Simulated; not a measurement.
# Md⁺ in [Rn] 5f13.25 7s0.75: an all-electron calculation

What are the levels of the mendelevium ion Md+, how large are its shells, and how does its energy divide?

Method: scalar-relativistic Kohn-Sham, revPBE, spin-polarised, spherical densities, point nucleus; open shells are filled with parallel spins first. Code: a radial shooting solver on a logarithmic mesh, Libxc functionals.

**1. Starting point**

```
element       : mendelevium (Z = 101)
charge        : +1
electrons     : 100
configuration : [Rn] 5f13.25 7s0.75
```

In the logs a row gives level, spin channel, occupation and eigenvalue; Etot, Ekin, Encl (electron-nucleus), Eh (Hartree) and Exc are energies, all in hartree; err is the last residual, it the number of iterations.

**2. The run**

The run's settings:

```text
Z 101
configuration [Rn] 5f13.25 7s0.75 6d0 7p0 6f0
relativity scalar-relativistic
functional pbe_r,pbe
spin polarised
nucleus point
c 137.035999084
```

The log of the run:

```text
1s      1   1.0000       -5391.16793740
2s      1   1.0000       -1046.12007974
2p      1   3.0000        -834.17751731
3s      1   1.0000        -271.77547881
3p      1   3.0000        -214.25945209
3d      1   5.0000        -172.00755599
4s      1   1.0000         -72.92169986
4p      1   3.0000         -54.24435749
4d      1   5.0000         -38.14085206
4f      1   7.0000         -21.96023124
5s      1   1.0000         -16.92399971
5p      1   3.0000         -10.93251269
5d      1   5.0000          -5.39890291
5f      1   7.0000          -0.40553763
6s      1   1.0000          -2.49048891
6p      1   3.0000          -1.14778015
7s      1   0.7500          -0.34708276
6d      1   0.0000          -0.21100020
7p      1   0.0000          -0.18742218
6f      1   0.0000          -0.04202824
1s      2   1.0000       -5391.16774420
2s      2   1.0000       -1046.11983401
2p      2   3.0000        -834.17727927
3s      2   1.0000        -271.77151802
3p      2   3.0000        -214.25518623
3d      2   5.0000        -172.00415879
4s      2   1.0000         -72.91910694
4p      2   3.0000         -54.24221905
4d      2   5.0000         -38.13842848
4f      2   7.0000         -21.95638633
5s      2   1.0000         -16.91253613
5p      2   3.0000         -10.91793562
5d      2   5.0000          -5.38208645
5f      2   6.2500          -0.38834251
6s      2   1.0000          -2.47526315
6p      2   3.0000          -1.13367409
7s      2   0.0000          -0.32526542
6d      2   0.0000          -0.19064801
7p      2   0.0000          -0.16373890
6f      2   0.0000          -0.03289596
Etot -35654.488365807905
Ekin 44095.8205253563
Encl -92256.16582247471
Eh 13068.032015077686
Exc -562.1750837671873
err 3.597141238556101e-09
it 16
```

**3. Orbitals and density**

Radial moments (bohr):

```csv
level,occupation,energy (eV),<r>,outermost maximum (interpolated),90 % within,nodes
1s up,1,-146701,0.01176,0.00674,0.0221,0
1s down,1,-146701,0.01176,0.00674,0.0221,0
2s up,1,-28466,0.04937,0.0414,0.0776,1
2s down,1,-28466,0.04937,0.0414,0.0776,1
2p up,3,-22699,0.04751,0.0366,0.0779,0
2p down,3,-22699,0.04751,0.0366,0.0779,0
3s up,1,-7395.4,0.1278,0.118,0.188,2
3s down,1,-7395.3,0.1278,0.118,0.188,2
3p up,3,-5830.3,0.1346,0.124,0.202,1
3p down,3,-5830.2,0.1346,0.124,0.202,1
3d up,5,-4680.6,0.1231,0.102,0.190,0
3d down,5,-4680.5,0.1231,0.102,0.190,0
4s up,1,-1984.3,0.2743,0.262,0.392,3
4s down,1,-1984.2,0.2743,0.262,0.392,3
4p up,3,-1476.1,0.3003,0.285,0.433,2
4p down,3,-1476.0,0.3003,0.285,0.433,2
4d up,5,-1037.9,0.3102,0.288,0.457,1
4d down,5,-1037.8,0.3102,0.288,0.457,1
4f up,7,-597.57,0.2995,0.246,0.459,0
4f down,7,-597.46,0.2995,0.246,0.459,0
5s up,1,-460.53,0.5553,0.532,0.782,4
5s down,1,-460.21,0.5552,0.532,0.782,4
5p up,3,-297.49,0.6323,0.598,0.897,3
5p down,3,-297.09,0.6321,0.598,0.897,3
5d up,5,-146.91,0.7298,0.666,1.06,2
5d down,5,-146.45,0.7297,0.666,1.06,2
6s up,1,-67.770,1.229,1.12,1.75,5
6s down,1,-67.355,1.230,1.12,1.75,5
6p up,3,-31.233,1.592,1.38,2.32,4
6p down,3,-30.849,1.589,1.38,2.32,4
5f up,7,-11.035,1.097,0.805,1.78,1
5f down,6.25,-10.567,1.096,0.805,1.78,1
7s up,0.75,-9.445,3.503,3.01,5.12,6
7s down,0,-8.851,3.496,3.03,5.09,6
6d up,0,-5.742,3.201,2.29,5.18,3
6d down,0,-5.188,3.153,2.25,5.06,3
7p up,0,-5.100,5.080,4.36,7.43,5
```

The radial density on a logarithmic grid:

```csv
r (bohr),4πr²ρ (e/bohr)
0.000496,16.22
0.000802,29.07
0.00130,50.09
0.00208,80.35
0.00336,117.5
0.00543,146.6
0.00877,147.3
0.0142,130.5
0.0227,158.4
0.0367,204.5
0.0594,164.7
0.0959,196.8
0.155,142.4
0.251,150.4
0.402,69.09
0.649,51.69
1.05,24.22
1.70,8.320
2.74,1.221
4.39,0.1782
```

Slater integrals of the outer shells (eV):

```csv
integral,shells,value
F0,"7s, 7s",7.010
F0,"7s, 5f",8.913
G3,"7s, 5f",0.474
F0,"7s, 6p",8.629
G1,"7s, 6p",0.934
F0,"7s, 6s",8.842
G0,"7s, 6s",0.311
F0,"7s, 6d",7.291
G2,"7s, 6d",3.243
F0,"5f, 5f",22.861
```

X-ray form factor f at sin θ/λ (1/Å): 0.05: 98.86, 0.15: 91.56, 0.25: 81.79, 0.4: 68.26, 0.6: 55.22, 1: 39.59, 1.5: 28.33.

**4. What came out**

```
                        quantity                   value
                    total energy     -35654.4884 hartree
exchange-correlation share of it                  1.58 %
                            −T/E                  1.2368
          highest occupied level        7s up, -9.445 eV
    most extended occupied level  7s up, <r> = 3.50 bohr
 radius at density 0.001 e/bohr³               4.18 bohr
    maxima of the radial density                       5
```

**Reading.** The radial density shows 5 maxima for 7 occupied principal shells; where shells overlap, one shows as a shoulder or not at all. Relativity lifts −T/E to 1.237. This is not the tabulated ground configuration, so its levels and sizes aren't those of the ground state, and no measured value stands beside it.

Cost: the run behind this took 0.58 s on one thread (processor not recorded).
